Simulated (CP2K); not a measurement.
# GFN1-xTB run of AlCNClOF (SMILES O=C=[N][Al]([F])[Cl])

What is the vertical ionisation energy of AlCNClOF at GFN1-xTB? 

The results are computed with CP2K 2026.2.

13 further runs of the same task are left out: 10 that didn't finish, 3 set aside as unsound or not needed.

### Step 1. The molecule

AlCNClOF: 6 atoms, total charge 0, spin state singlet. As SMILES, `O=C=[N][Al]([F])[Cl]`. The shape is that of a PBE0-D4/def2-TZVP optimisation. This is one conformer, not always the lowest.

Bond lengths: O1–C2 1.162 Å, C2–N3 1.197 Å, N3–Al4 1.741 Å, Al4–F5 1.632 Å, Al4–Cl6 2.064 Å. Angles: O1–C2–N3 179.5°, C2–N3–Al4 174.7°, N3–Al4–F5 119.2°, N3–Al4–Cl6 121.4°, F5–Al4–Cl6 119.4°.

### Step 2. The energy at GFN1-xTB

molecule.inp reads:

```
&global
  project_name molecule
  run_type ENERGY
  print_level MEDIUM
&end
&force_eval
  method QS
  &dft
    # Quickstep
    &qs
      method XTB
      eps_default 1.0E-10
      &xtb
        gfn_type 1
        check_atomic_charges F
      &end
    &end
    &poisson
      periodic NONE
      poisson_solver ANALYTIC
    &end
    &scf
      scf_guess ATOMIC
      eps_scf 1.0E-06
      max_scf 40
      &ot
        minimizer CG
        preconditioner FULL_SINGLE_INVERSE
      &end
      &outer_scf
        eps_scf 1.0E-06
        max_scf 10
      &end
    &end
    # extra output
    &print
      &moments
        periodic F
        reference COM
        max_moment 1
      &end
      &mo_cubes
        nlumo 3
        nhomo -1
        write_cube F
      &end
      &hirshfeld OFF
      &end
    &end
  &end
  &subsys
    # box in angstrom
    &cell
      abc 13.1 13.2 14.1
      periodic NONE
    &end
    &coord
      O     -1.726000    -0.301300     2.353900
      C     -1.034500    -0.244700     1.421600
      N     -0.321400    -0.196300     0.461800
      Al     0.694800     0.033100    -0.933400
      F      1.379200    -1.268200    -1.642400
      Cl     1.050000     1.913400    -1.707800
    &end
    &topology
      &center_coordinates
      &end
    &end
  &end
&end
```

Started as:

```bash
OMP_NUM_THREADS=1 cp2k.psmp -i molecule.inp -o molecule.out
```

The program printed:

```text
CP2K| version string:                                       CP2K version 2026.2
[...]
 GLOBAL| Method name                                                        CP2K
[...]
 GLOBAL| Run type                                                         ENERGY
[...]
                             - Atoms:                                          6
[...]
                             - Spherical basis functions:                     34
[...]
 Number of electrons:                                                         32
[...]
     1 OT CG       0.80E-01    0.0     0.22430618       -20.4670312975 -2.05E+01
[...]
    22 OT CG       0.50E-01    0.0     0.00000051       -20.8559641298 -1.63E-11
  *** SCF run converged in    22 steps ***
[...]
 TB_DIPOLE| Moment [Debye]          1.14493092       1.89597264      -1.82920449
 TB_DIPOLE| Derivative [a.u.]       0.00000000       0.00000000       0.00000000
[...]
 ENERGY| Total FORCE_EVAL ( QS ) energy [hartree]            -20.855964129839606
[...]
```

It took 0.44 s on 1 thread of Arm Neoverse V2, shared host.

### Step 3. The doublet cation at the same level

calc.inp reads:

```
&GLOBAL
  PROJECT calc
  RUN_TYPE ENERGY
  PRINT_LEVEL MEDIUM
&END GLOBAL

&FORCE_EVAL
  METHOD QUICKSTEP
  &DFT
    CHARGE 1
    MULTIPLICITY 2
    LSD T
    ! Quickstep
    &QS
      METHOD XTB
      EPS_DEFAULT 1.0E-10
      &XTB
        GFN_TYPE 1
        CHECK_ATOMIC_CHARGES F
      &END XTB
    &END QS
    ! isolated system
    &POISSON
      PERIODIC NONE
      POISSON_SOLVER ANALYTIC
    &END POISSON
    &SCF
      SCF_GUESS ATOMIC
      EPS_SCF 1.0E-06
      MAX_SCF 40
      &OT
        MINIMIZER CG
        PRECONDITIONER FULL_SINGLE_INVERSE
      &END OT
      &OUTER_SCF
        EPS_SCF 1.0E-06
        MAX_SCF 10
      &END OUTER_SCF
    &END SCF
    ! extra output
    &PRINT
      &MOMENTS
        PERIODIC F
        REFERENCE COM
        MAX_MOMENT 1
      &END MOMENTS
      &MO_CUBES
        NLUMO 3
        NHOMO -1
        WRITE_CUBE F
      &END MO_CUBES
      &HIRSHFELD OFF
      &END HIRSHFELD
    &END PRINT
  &END DFT
  &SUBSYS
    &CELL
      ABC 13.1 13.2 14.1
      PERIODIC NONE
    &END CELL
    &COORD
      O     -1.726000    -0.301300     2.353900
      C     -1.034500    -0.244700     1.421600
      N     -0.321400    -0.196300     0.461800
      Al     0.694800     0.033100    -0.933400
      F      1.379200    -1.268200    -1.642400
      Cl     1.050000     1.913400    -1.707800
    &END COORD
    &TOPOLOGY
      &CENTER_COORDINATES
      &END CENTER_COORDINATES
    &END TOPOLOGY
  &END SUBSYS
&END FORCE_EVAL
```

Started as:

```bash
OMP_NUM_THREADS=1 cp2k.psmp -i calc.inp > calc.out 2>&1
```

The program printed:

```text
CP2K| version string:                                       CP2K version 2026.2
[...]
 GLOBAL| Method name                                                        CP2K
[...]
 GLOBAL| Run type                                                         ENERGY
[...]
                             - Atoms:                                          6
[...]
                             - Spherical basis functions:                     34
[...]
 Number of electrons:                                                         16
[...]
     1 OT CG       0.80E-01    0.0     0.10189018       -19.8038964152 -1.98E+01
[...]
    39 OT CG       0.18E+00    0.0     0.00000070       -20.2619721442 -9.69E-11
  *** SCF run converged in    39 steps ***
[...]
 TB_DIPOLE| Moment [Debye]          0.44532852       3.14108569      -1.09210294
 TB_DIPOLE| Derivative [a.u.]       0.00000000       0.00000000       0.00000000
[...]
 ENERGY| Total FORCE_EVAL ( QS ) energy [hartree]            -20.261972144217701
[...]
```

Wall time 0.84 s (1 thread of Arm Neoverse V2, shared host).

### Step 4. Summary of results

Level: GFN1-xTB.

| quantity | value |
| --- | --- |
| singlet AlCNClOF: total energy | -20.85596 Eh |
| singlet AlCNClOF: dipole moment (from atomic charges alone) | 2.87 D |
| singlet AlCNClOF: HOMO energy | -12.93 eV |
| singlet AlCNClOF: dispersion energy | -5.18 kJ/mol |
| doublet cation: total energy | -20.26197 Eh |
| doublet cation: HOMO energy (highest over α and β) | -19.19 eV |
| doublet cation: dispersion energy | -5.18 kJ/mol |
| vertical ionisation energy (to the doublet cation) | 16.163 eV |

In words: The vertical ionisation energy comes to 16.16 eV (373 kcal/mol). No empirical shift is applied, and without it xTB methods put this difference several eV too high. The dipole (singlet AlCNClOF) comes from point charges on the atoms alone, without atomic dipoles, so it is partial.
